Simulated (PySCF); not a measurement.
# ZrO (SMILES [O][Zr]) at CCSD(T)/def2-TZVP (core potential)

Aim: the energy change on altering one bond length of ZrO at CCSD(T)/def2-TZVP (core potential), from 2 runs. 

The results are computed with PySCF 2.14.0.

4 further runs of the same task are left out: 4 set aside as unsound or not needed. Runs told in other sessions of the task aren't counted.

### Step 1. Starting point

ZrO has 2 atoms, charge 0, and is taken as a singlet. As SMILES, `[O][Zr]`. Geometry: the measured bond length.

Bond lengths: O1–Zr2 1.712 Å.

### Step 2. A single-point energy at CCSD(T)/def2-TZVP (core potential)

The input, input.py:

```python
from pyscf import gto, scf, cc

mol = gto.Mole()
mol.atom = [
    ('O', (0.000000, 0.000000, 0.000000)),
    ('Zr', (0.000000, 0.000000, 1.711600)),
]
mol.max_memory = 1860
mol.verbose = 3
mol.basis = 'def2-tzvp'
mol.charge = 0
mol.ecp = {'Zr': 'def2-svp'}
mol.spin = 0
mol.build()

mf = scf.RHF(mol)
mf.conv_tol = 1e-10
mf.kernel()
if not mf.converged:
    mf = mf.newton().run(mf.mo_coeff, mf.mo_occ)

mycc = cc.CCSD(mf, frozen=1)
mycc.kernel()
e_t = mycc.ccsd_t()
etot = mycc.e_tot + e_t
print(f'total energy: {etot:.8f} hartree')
```

Started as:

```
$ OMP_NUM_THREADS=1 python input.py
```

What it wrote:

```text
converged SCF energy = -121.387690794421
E(CCSD) = -121.9182465481908  E_corr = -0.5305557537693064
CCSD(T) correction = -0.0309766748393449
total energy: -121.94922322 hartree
```

Wall time 14 s (1 thread of Arm Neoverse V1, shared host); peak memory 0.27 GiB.

### Step 3. The distorted shape at the same level

The input, run.py:

```python
from pyscf import gto, scf, cc

mol = gto.M(
    atom='''
O      0.000000     0.000000    -0.970374
Zr     0.000000     0.000000     3.234455
''',
    verbose=3,
    max_memory=1860,
    basis='def2-tzvp',
    unit='bohr',
    ecp={'Zr': 'def2-svp'},
    charge=0,
    spin=0,
)

calc0 = scf.RHF(mol)
calc0.conv_tol = 1e-10
calc0.kernel()
if not calc0.converged:
    calc0 = calc0.newton().run(calc0.mo_coeff, calc0.mo_occ)

mycc = cc.CCSD(calc0, frozen=1)
mycc.kernel()
e_t = mycc.ccsd_t()
e_tot = mycc.e_tot + e_t
print('E = %.10f Eh' % e_tot)
```

Started as:

```
$ OMP_NUM_THREADS=1 python run.py
```

What it wrote:

```text
converged SCF energy = -121.238512809382
E(CCSD) = -121.7943742061144  E_corr = -0.5558613967325761
CCSD(T) correction = -0.0531961496242797
E = -121.8475703557 Eh
```

Wall time 17 s (1 thread of Arm Neoverse V1, shared host); peak memory 0.27 GiB.

### Step 4. Results

Level: CCSD(T)/def2-TZVP (core potential), 1 core orbital frozen.

```
                                                          quantity          value
                                         first shape: total energy  -121.94922 Eh
                 first shape: dipole moment (Hartree–Fock density)         3.01 D
                  first shape: HOMO energy (Hartree–Fock orbitals)       -6.73 eV
                  first shape: LUMO energy (Hartree–Fock orbitals)        0.32 eV
                first shape: HOMO–LUMO gap (Hartree–Fock orbitals)        7.05 eV
           first shape: correlation energy (1 core orbital frozen)     -561.5 mEh
                                       first shape: (T) correction     -30.98 mEh
                                        first shape: T1 diagnostic          0.026
                                     distorted shape: total energy  -121.84757 Eh
             distorted shape: dipole moment (Hartree–Fock density)         7.92 D
              distorted shape: HOMO energy (Hartree–Fock orbitals)       -7.84 eV
              distorted shape: LUMO energy (Hartree–Fock orbitals)       -0.41 eV
            distorted shape: HOMO–LUMO gap (Hartree–Fock orbitals)        7.43 eV
       distorted shape: correlation energy (1 core orbital frozen)     -609.1 mEh
                                   distorted shape: (T) correction     -53.20 mEh
                                    distorted shape: T1 diagnostic          0.061
energy change with the O1–Zr2 bond stretched from 1.712 to 2.225 Å       2.766 eV
```

With the O1–Zr2 bond stretched from 1.712 to 2.225 Å the energy rises by 2.77 eV (64 kcal/mol). The first shape isn't relaxed at this level, so the change isn't measured from a minimum. The triples (first shape) make up 5.5 % of the correlation energy. The T1 diagnostic (distorted shape) of 0.061 is above the customary mark for such species, so a single reference may not serve. The triples (distorted shape) make up 8.7 % of the correlation energy.
